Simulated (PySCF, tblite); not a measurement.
**C2H5O3SeSi radical: geometry, infrared bands and EPR parameters**

Aim: predict the infrared bands and EPR parameters of C2H5O3SeSi radical (`O=C(O)C[Si@H](O)[Se]`).

The runs use tblite 0.8.0 and PySCF 2.14.0, with density-fitted response routines of our own; the level of theory stands in each step. All values are computed, except where a source is named. Atoms are numbered from 0 throughout.

## (1) The molecule as given

12 atoms, charge 0, multiplicity 2; geometry from: force field or distance geometry start.

Bonds of the start (Å): O0–C1 1.25, C1–O2 1.39, C1–C3 1.50, C3–Si4 1.86, Si4–O5 1.71, Si4–Se6 2.28, O2–H7 1.02, C3–H8 1.12, C3–H9 1.12, Si4–H10 1.48, O5–H11 1.00.

## (2) Geometry optimisation with GFN2-xTB

The job: settings as JSON, then the geometry in Å.

```
{"job": {"kind": "relax", "xc": "GFN2-xTB", "basis": "xTB"}, "charge": 0, "multiplicity": 2}
O     -1.955100    -0.822400    -1.131000
C     -1.416100    -0.518200    -0.046900
O     -2.135800     0.099000     0.969400
C      0.039700    -0.796600     0.159600
Si     1.066800     0.632000    -0.440000
O      2.729700     0.256900    -0.288000
Se     0.590200     2.508900     0.763000
H     -3.120700     0.319400     0.840300
H      0.336500    -1.725100    -0.384000
H      0.240600    -0.961600     1.252500
H      0.758500     0.877400    -1.866100
H      2.866900     0.129600     0.689300
```

Started as:

```sh
$ OMP_NUM_THREADS=1 python probes_run.py task.json out
```

The driver reads the jobs from task.json and runs them one after another.

**Question.** This job is followed by: GFN2-xTB harmonic vibrations, gas phase; UKS B3LYP, def2-TZVP-core on Se, pcH-1 on C H O Si, non-relativistic, mean-field spin-orbit, GIAO. What will the session give for the following? strongest single infrared mode (GFN2-xTB); zero-point energy (GFN2-xTB); g(iso) (B3LYP); ⟨S²⟩; largest a(iso); potential on the surface of density 0.002 e/bohr³, 1st and 99th percentile; property runs in this session.

**Answer**, as computed:

| quantity | value |
| --- | --- |
| strongest single infrared mode (GFN2-xTB) | 1786 cm⁻¹, 544 km/mol |
| zero-point energy (GFN2-xTB) | 46.0 kcal/mol |
| g(iso) (B3LYP) | 2.45369 |
| ⟨S²⟩ | 0.753 (exact 0.75) |
| largest a(iso) | 77Se on Se6, -31.7 MHz |
| potential on the surface of density 0.002 e/bohr³, 1st and 99th percentile | -1.57 V and 2.73 V |
| property runs in this session | 1, of which 0 failed and 1 gave unsound results |

**Reading.** The optimisation took 72 steps and gained 0.671 eV; among the close pairs (by a distance rule), Si4–O5 changed most, from 1.711 to 1.619 Å. No mode is imaginary among the 30: a minimum at this level. The strongest single mode, at 1786 cm⁻¹, moves mainly C1 and O0. GFN2-xTB is a fitted tight-binding method: band positions and strengths are rough. Its intensities can rank the bands wrongly. Most of the unpaired spin sits on Se6 (0.97 e). The isotropic g lies 451.4 ppt above the free-electron value. These values are not to be trusted: the run shows nearly degenerate orbitals, where second-order g theory doesn't apply. The hyperfine terms hold no scalar relativity, which the heavier nuclei need. Their spin-orbit part is missing too, as the state is near-degenerate. These values are for one conformer; the search (at its own cheap level) found 2 more, at 0.36, 0.97 kcal/mol, and measured spectra average over such forms.

Wall time of the runs with 12 atoms in the input: PySCF, 3.1 min. They ran on one thread of Arm Neoverse V1. The hosts were shared with other jobs.
